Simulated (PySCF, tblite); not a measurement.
# C₄H₁₃NSeSi: geometry, infrared bands and NMR shifts

Aim: predict the infrared bands and NMR shifts of C₄H₁₃NSeSi (`C[Se]CCCN[SiH3]`).

The runs use tblite 0.8.0 and PySCF 2.14.0, with density-fitted response routines of our own; the level of theory stands in each step. All values are computed, except where a source is named. Atoms are numbered from 0 throughout.

### 1 The molecule as given

20 atoms, charge 0, multiplicity 1; geometry from: force field or distance geometry start.

Bonds of the start (Å): C0–Se1 1.95, Se1–C2 1.92, C2–C3 1.49, C3–C4 1.53, C4–N5 1.43, N5–Si6 1.76, C0–H7 1.12, C0–H8 1.10, C0–H9 1.10, C2–H10 1.11, C2–H11 1.11, C3–H12 1.12, C3–H13 1.12, C4–H14 1.12, C4–H15 1.11, N5–H16 1.04, Si6–H17 1.48, Si6–H18 1.47, Si6–H19 1.46.

### 2 Relaxing the molecule with GFN2-xTB

Job settings and geometry (Å):

```
{"job": {"kind": "relax", "xc": "GFN2-xTB", "basis": "xTB"}, "charge": 0, "multiplicity": 1}
C      3.826500     0.847900    -0.159900
Se     2.847900    -0.828700     0.064700
C      1.049100    -0.526100    -0.522900
C      0.094400    -1.188500     0.409600
C     -1.372500    -1.004400     0.027100
N     -1.606900     0.408200     0.028400
Si    -3.231200     0.926700    -0.399900
H      4.204200     0.900400    -1.214500
H      3.097300     1.662000    -0.038200
H      4.669400     0.950600     0.535900
H      0.908300    -0.995900    -1.522600
H      0.837200     0.563600    -0.609000
H      0.332900    -2.275300     0.516600
H      0.227800    -0.718800     1.414700
H     -1.508400    -1.472700    -0.984000
H     -2.011000    -1.589100     0.715000
H     -1.198200     0.929700     0.833300
H     -3.338700     2.353800    -0.028900
H     -4.306500     0.245600     0.344300
H     -3.526700     0.821800    -1.822200
```

On the command line:

```bash
$ OMP_NUM_THREADS=1 python probes_run.py task.json out
```

One launch serves the whole session: the jobs run in the order shown.

The program printed:

```text
step      E/eV     max force
  0    -626.25519    1.929
  1    -626.45217    0.794
  2    -626.51240    0.526
  3    -626.55857    0.504
  4    -626.58218    0.450
  5    -626.59576    0.277
  6    -626.60442    0.200
  7    -626.61018    0.182
  8    -626.61457    0.175
  9    -626.61883    0.159
 10    -626.62305    0.147
 11    -626.62700    0.140
 12    -626.63024    0.202
 13    -626.63291    0.173
 14    -626.63543    0.099
 15    -626.63801    0.111
 16    -626.64058    0.155
 17    -626.64313    0.184
 18    -626.64564    0.134
 19    -626.64796    0.121
 20    -626.64991    0.100
 21    -626.65152    0.111
 22    -626.65300    0.096
 23    -626.65442    0.088
 24    -626.65580    0.083
 25    -626.65720    0.087
 26    -626.65879    0.111
 27    -626.66060    0.113
 28    -626.66252    0.110
 29    -626.66437    0.111
 30    -626.66609    0.123
 31    -626.66775    0.106
 32    -626.66941    0.089
 33    -626.67111    0.104
 34    -626.67294    0.105
 35    -626.67484    0.109
 36    -626.67653    0.092
 37    -626.67789    0.082
 38    -626.67927    0.094
 39    -626.68107    0.111
 40    -626.68333    0.130
 41    -626.68556    0.101
 42    -626.68733    0.098
 43    -626.68855    0.117
 44    -626.68967    0.126
 45    -626.69105    0.085
 46    -626.69332    0.078
 47    -626.69426    0.086
 48    -626.69627    0.096
 49    -626.69776    0.083
 50    -626.69941    0.092
 51    -626.70106    0.113
 52    -626.70311    0.145
 53    -626.70545    0.126
 54    -626.70771    0.127
 55    -626.70998    0.079
 56    -626.71101    0.081
 57    -626.71217    0.074
 58    -626.71319    0.076
 59    -626.71420    0.082
 60    -626.71542    0.075
 61    -626.71688    0.077
 62    -626.71824    0.079
 63    -626.71900    0.088
 64    -626.71975    0.063
 65    -626.72030    0.056
 66    -626.72167    0.056
 67    -626.72241    0.070
 68    -626.72326    0.072
 69    -626.72378    0.050
 70    -626.72425    0.046
 71    -626.72467    0.054
 72    -626.72510    0.040
 73    -626.72545    0.039
 74    -626.72578    0.044
 75    -626.72619    0.050
 76    -626.72680    0.068
 77    -626.72760    0.061
 78    -626.72842    0.063
 79    -626.72913    0.062
 80    -626.72967    0.074
 81    -626.73039    0.069
 82    -626.73128    0.058
 83    -626.73198    0.055
 84    -626.73246    0.054
 85    -626.73305    0.063
 86    -626.73363    0.071
 87    -626.73412    0.050
 88    -626.73446    0.049
 89    -626.73480    0.048
 90    -626.73525    0.073
 91    -626.73581    0.086
 92    -626.73640    0.066
 93    -626.73694    0.052
 94    -626.73748    0.048
 95    -626.73809    0.071
 96    -626.73868    0.069
 97    -626.73925    0.050
 98    -626.73973    0.046
 99    -626.74014    0.053
100    -626.74050    0.054
101    -626.74084    0.048
102    -626.74114    0.043
103    -626.74138    0.036
104    -626.74154    0.030
105    -626.74167    0.028
106    -626.74182    0.032
107    -626.74202    0.042
108    -626.74223    0.034
109    -626.74244    0.041
110    -626.74267    0.031
111    -626.74296    0.042
112    -626.74334    0.063
113    -626.74383    0.066
114    -626.74445    0.054
115    -626.74509    0.043
116    -626.74568    0.081
117    -626.74620    0.056
118    -626.74677    0.060
119    -626.74735    0.054
120    -626.74763    0.071
121    -626.74787    0.050
122    -626.74809    0.030
123    -626.74822    0.032
124    -626.74851    0.041
125    -626.74876    0.041
126    -626.74899    0.032
127    -626.74913    0.026
128    -626.74925    0.032
129    -626.74935    0.029
130    -626.74946    0.026
131    -626.74957    0.019
132    -626.74967    0.027
133    -626.74975    0.024
134    -626.74983    0.021
135    -626.74988    0.016
136    -626.74991    0.016
137    -626.74995    0.016
138    -626.75000    0.014
139    -626.75005    0.016
140    -626.75012    0.026
141    -626.75023    0.032
142    -626.75040    0.042
143    -626.75061    0.037
144    -626.75093    0.041
145    -626.75126    0.035
146    -626.75152    0.029
147    -626.75163    0.026
148    -626.75177    0.027
149    -626.75189    0.023
150    -626.75199    0.026
151    -626.75206    0.026
152    -626.75213    0.020
153    -626.75218    0.018
154    -626.75223    0.018
155    -626.75227    0.017
156    -626.75230    0.014
157    -626.75233    0.010
```

Relaxation path: (not every step is listed)

```
step  energy from step 0 (eV)  largest force (eV/Å)
   0                   0.0000                1.9289
   1                  -0.1970                0.7942
   2                  -0.2572                0.5261
   3                  -0.3034                0.5042
   4                  -0.3270                0.4505
   5                  -0.3406                0.2766
   6                  -0.3492                0.2003
   7                  -0.3550                0.1816
   8                  -0.3594                0.1745
  22                  -0.3978                0.0955
  36                  -0.4213                0.0919
  50                  -0.4442                0.0921
  64                  -0.4646                0.0631
  78                  -0.4732                0.0634
  92                  -0.4812                0.0659
 106                  -0.4866                0.0318
 120                  -0.4924                0.0708
 134                  -0.4946                0.0214
 148                  -0.4966                0.0273
 152                  -0.4969                0.0201
 153                  -0.4970                0.0183
 154                  -0.4970                0.0184
 155                  -0.4971                0.0171
 156                  -0.4971                0.0136
 157                  -0.4971                0.0097
```

Close pairs (by a distance rule), those that changed most:

```
  bond  before (Å)  after (Å)  change (Å)
Se1–C2       1.916      1.972      +0.055
N5–Si6       1.758      1.714      -0.044
N5–H16       1.043      1.008      -0.034
 C0–H7       1.121      1.088      -0.034
C4–H14       1.123      1.092      -0.030
 C2–C3       1.490      1.518      +0.028
C3–H12       1.118      1.092      -0.025
C3–H13       1.117      1.094      -0.024
```

The final coordinates are the input of the step that follows.

### 3 Vibrational analysis with GFN2-xTB

Job settings and geometry (Å):

```
{"job": {"kind": "ir", "xc": "GFN2-xTB", "basis": "xTB"}, "charge": 0, "multiplicity": 1}
C      3.553019     0.912689    -0.620473
Se     2.848567    -0.530377     0.491011
C      0.981494    -0.380632    -0.125016
C      0.071944    -1.352923     0.603212
C     -1.381959    -1.168192     0.155408
N     -1.865104     0.151339     0.473906
Si    -2.845012     1.114321    -0.551674
H      3.384758     0.671954    -1.667603
H      3.053614     1.842407    -0.357708
H      4.618395     0.992675    -0.423388
H      0.981286    -0.574564    -1.200021
H      0.662899     0.647982     0.055103
H      0.385875    -2.380654     0.406562
H      0.143160    -1.180232     1.680772
H     -1.448841    -1.299858    -0.926720
H     -2.002275    -1.945261     0.625564
H     -1.889582     0.310354     1.469372
H     -2.907867     2.407845     0.122416
H     -4.202198     0.596448    -0.784723
H     -2.147322     1.175358    -1.838731
```

The program printed:

```text
mode    cm-1     km/mol
  1      22.7      0.21
  2      34.8      4.74
  3      55.9      0.35
  4     100.4      0.98
  5     116.2      2.43
  6     140.4      0.08
  7     142.3      0.13
  8     228.0      0.14
  9     230.0      0.62
 10     268.3     13.61
 11     404.2     39.20
 12     467.3     75.84
 13     571.4      5.53
 14     572.8     48.79
 15     604.3     82.41
 16     643.4      8.04
 17     749.8    214.49
 18     762.2      7.22
 19     803.6    214.38
 20     825.0     81.27
 21     842.6    342.11
 22     871.3     11.53
 23     881.9     12.09
 24     897.4      5.10
 25     963.2     28.15
 26    1019.2     16.88
 27    1083.0      7.82
 28    1101.0      6.17
 29    1163.5     55.93
 30    1183.4     60.85
 31    1224.3     40.81
 32    1255.9      3.94
 33    1285.1     12.76
 34    1324.7      5.97
 35    1330.6      1.33
 36    1385.5     91.16
 37    1432.5      9.05
 38    1435.4      5.39
 39    1441.6      1.84
 40    1478.4      0.59
 41    1484.7      0.36
 42    2178.9    443.06
 43    2238.3    234.35
 44    2282.2    313.72
 45    2860.1     88.57
 46    2943.3      9.20
 47    2955.3      8.63
 48    2959.9     18.62
 49    2975.5     35.71
 50    2977.2     63.65
 51    3000.6      9.20
 52    3007.9     15.69
 53    3034.0      9.94
 54    3453.9      3.77
```

The strongest bands and the atoms that carry them (share of the mass-weighted mode):

```
cm⁻¹  km/mol                                  atoms
 750   214.5                     H17 51 %, H19 39 %
 804   214.4           H18 32 %, H17 30 %, H19 13 %
 843   342.1  Si6 22 %, H19 16 %, H18 15 %, N5 12 %
1386    91.2   H16 40 %, H14 26 %, N5 20 %, C4 12 %
2179   443.1                               H18 90 %
2238   234.3                               H19 91 %
2282   313.7                               H17 96 %
2860    88.6                               H15 93 %
```

### 4 NMR shieldings: PBE0/pcSseg-1

Settings changed since step 3:

```diff
@@ -1,2 +1,2 @@
-{"job": {"kind": "ir", "xc": "GFN2-xTB", "basis": "xTB"}, "charge": 0, "multiplicity": 1}
+{"job": {"kind": "nmr", "xc": "PBE0", "basis": "pcSseg-1"}, "charge": 0, "multiplicity": 1}
 C      3.553019     0.912689    -0.620473
```

With the program's defaults for keys left out, this is: GIAO PBE0/pcSseg-1 NMR shielding, non-relativistic, gas phase.

The program printed:

```text
coarse grid: 71720 points
cycle   1  E = -2905.0363907879  dE = -5.872e-01  |g| = 7.674e-01  |ddm| = 3.982e+00
cycle   2  E = -2905.0164547309  dE =  1.994e-02  |g| = 6.480e-01  |ddm| = 8.769e-01
cycle   3  E = -2905.0789501006  dE = -6.250e-02  |g| = 2.002e-01  |ddm| = 6.849e-01
cycle   4  E = -2905.0877983263  dE = -8.848e-03  |g| = 3.306e-02  |ddm| = 2.082e-01
cycle   5  E = -2905.0879771876  dE = -1.789e-04  |g| = 8.913e-03  |ddm| = 3.132e-02
cycle   6  E = -2905.0879958211  dE = -1.863e-05  |g| = 1.733e-03  |ddm| = 8.679e-03
cycle   7  E = -2905.0879965446  dE = -7.235e-07  |g| = 6.764e-04  |ddm| = 2.336e-03
final grid: 150664 points
cycle   8  E = -2905.0879929144  dE =  5.723e-08  |g| = 9.077e-04  |ddm| = 2.002e-03
cycle   9  E = -2905.0879926928  dE =  2.217e-07  |g| = 1.288e-03  |ddm| = 1.906e-03
cycle  10  E = -2905.0879931295  dE = -4.367e-07  |g| = 6.773e-05  |ddm| = 1.130e-03
cycle  11  E = -2905.0879931306  dE = -1.138e-09  |g| = 8.839e-06  |ddm| = 6.335e-05
cycle  12  E = -2905.0879931307  dE = -2.683e-11  |g| = 3.744e-06  |ddm| = 1.129e-05
converged SCF energy = -2905.0879931307

GIAO shielding tensors (ppm)
atom      isotropic    diamagn.    paramagn.     s11        s22        s33       span
  0 C      170.879     247.361     -76.481    153.337    171.298    188.003     34.666
  1 Se    1698.567    2998.009   -1299.442   1396.733   1467.501   2231.468    834.734
  2 C      150.755     249.041     -98.287    116.640    162.638    172.986     56.346
  3 C      151.284     247.872     -96.589    139.578    145.766    168.507     28.929
  4 C      137.745     243.906    -106.161    117.769    138.136    157.330     39.561
  5 N      247.605     323.779     -76.174    207.929    235.152    299.732     91.803
  6 Si     405.415     879.847    -474.431    355.581    383.400    477.264    121.683
  7 H       29.591      29.456       0.136     23.706     27.142     37.927     14.221
  8 H       29.537      30.108      -0.571     23.554     27.436     37.621     14.068
  9 H       30.018      27.418       2.600     24.148     26.406     39.499     15.351
 10 H       29.412      32.933      -3.522     22.777     30.268     35.190     12.413
 11 H       28.366      33.373      -5.007     21.165     27.927     36.005     14.840
 12 H       30.044      30.919      -0.875     24.471     30.412     35.247     10.776
 13 H       30.320      31.843      -1.524     25.192     31.054     34.714      9.522
 14 H       29.337      31.489      -2.153     24.620     29.850     33.540      8.920
 15 H       28.168      28.742      -0.574     21.877     27.870     34.758     12.881
 16 H       32.385      33.892      -1.507     23.500     31.225     42.431     18.931
 17 H       27.048      29.220      -2.173     23.500     25.307     32.336      8.836
 18 H       26.928      27.887      -0.959     22.881     24.657     33.245     10.364
 19 H       27.196      30.222      -3.026     22.782     27.313     31.492      8.710
```

Run time: 82 s. Hardware: 1 thread of Arm Neoverse N1, shared host; peak memory 0.89 GiB.

Shifts follow as δ = σ(reference) − σ, with reference shieldings (ppm) from runs at the same level and on the same kind of geometry: 1H TMS 31.72, 13C TMS 186.9, 29Si TMS 349.2, 15N NH3 267.7, 77Se Me2Se 1758. The references are single molecules in the gas phase, so shifts against H2O, NH3, PH3, H3PO4 or CFCl3 are not on the usual liquid scales and can be off by tens of ppm. Atoms listed in one row are averaged.

```
        atoms                               environment  σ (ppm)  δ (ppm)
           C4                       sp3 CH2 bonded to N    137.7     49.2
           C2                      sp3 CH2 bonded to Se    150.8     36.2
           C3                                   sp3 CH2    151.3     35.6
           C0                methyl carbon bonded to Se    170.9     16.0
H17, H18, H19         hydrogen on a silicon bonded to N    27.06     4.66
     H14, H15        hydrogen on an sp3 CH2 bonded to N    28.75     2.96
     H10, H11       hydrogen on an sp3 CH2 bonded to Se    28.89     2.83
   H7, H8, H9  hydrogen on a methyl carbon bonded to Se    29.72     2.00
     H12, H13                    hydrogen on an sp3 CH2    30.18     1.54
          H16    hydrogen on a nitrogen bonded to C, Si    32.39    -0.67
          Se1                    selenium bonded to 2 C     1699       60
           N5               nitrogen bonded to C, Si, H    247.6     20.1
          Si6                  silicon bonded to N, 3 H    405.4    -56.3
```

The run also stored atomic charges by several schemes (e):

```
atoms  Mulliken    IAO  Hirshfeld  ESP fit
   C0     -0.34  -0.54      -0.14    -0.58
  Se1     -0.15   0.11       0.01    -0.12
   C2     -0.29  -0.36      -0.09    -0.44
   C3     -0.22  -0.26      -0.08    -0.20
   C4      0.00  -0.13      -0.02     0.00
   N5     -0.68  -0.68      -0.23    -0.60
  Si6      0.62   0.75       0.34     0.47
```

Mayer bond orders: C0–Se1 1.03, Se1–C2 1.01, C2–C3 1.02, C3–C4 1.04, C4–N5 0.95, N5–Si6 1.00.

### 5 Results

| quantity | value |
| --- | --- |
| strongest single infrared mode (GFN2-xTB) | 2179 cm⁻¹, 443 km/mol |
| zero-point energy (GFN2-xTB) | 99.6 kcal/mol |
| 13C shifts against TMS (PBE0/pcSseg-1) | 49.2, 36.2, 35.6, 16.0 ppm |
| 1H shifts against TMS (PBE0/pcSseg-1, means over atoms taken as alike) | 4.66, 2.96, 2.83, 2.00, 1.54, -0.67 ppm |
| 77Se shifts against Me2Se (PBE0/pcSseg-1) | 60 ppm |
| 15N shifts against NH3 (PBE0/pcSseg-1) | 20.1 ppm |
| 29Si shifts against TMS (PBE0/pcSseg-1) | -56.3 ppm |

In words: Over 157 steps the energy fell by 0.497 eV; of the close pairs, Se1–C2 changed most, 1.916 to 1.972 Å. All 54 modes are real, so the xTB geometry is a minimum. The strongest single mode, at 2179 cm⁻¹, moves mainly H18. GFN2-xTB is a fitted tight-binding method: band positions and strengths are rough. Its intensities can rank the bands wrongly. C4 (sp3 CH2 bonded to N) lies farthest downfield among carbon, at 49.2 ppm; deshielded by the electronegative neighbour. At PBE0/pcSseg-1: Shielding is most anisotropic at Se1 (span 835 ppm, paramagnetic term -1299 ppm). Spin-orbit coupling is left out, which matters for shieldings and couplings at and beside the heavy atoms.
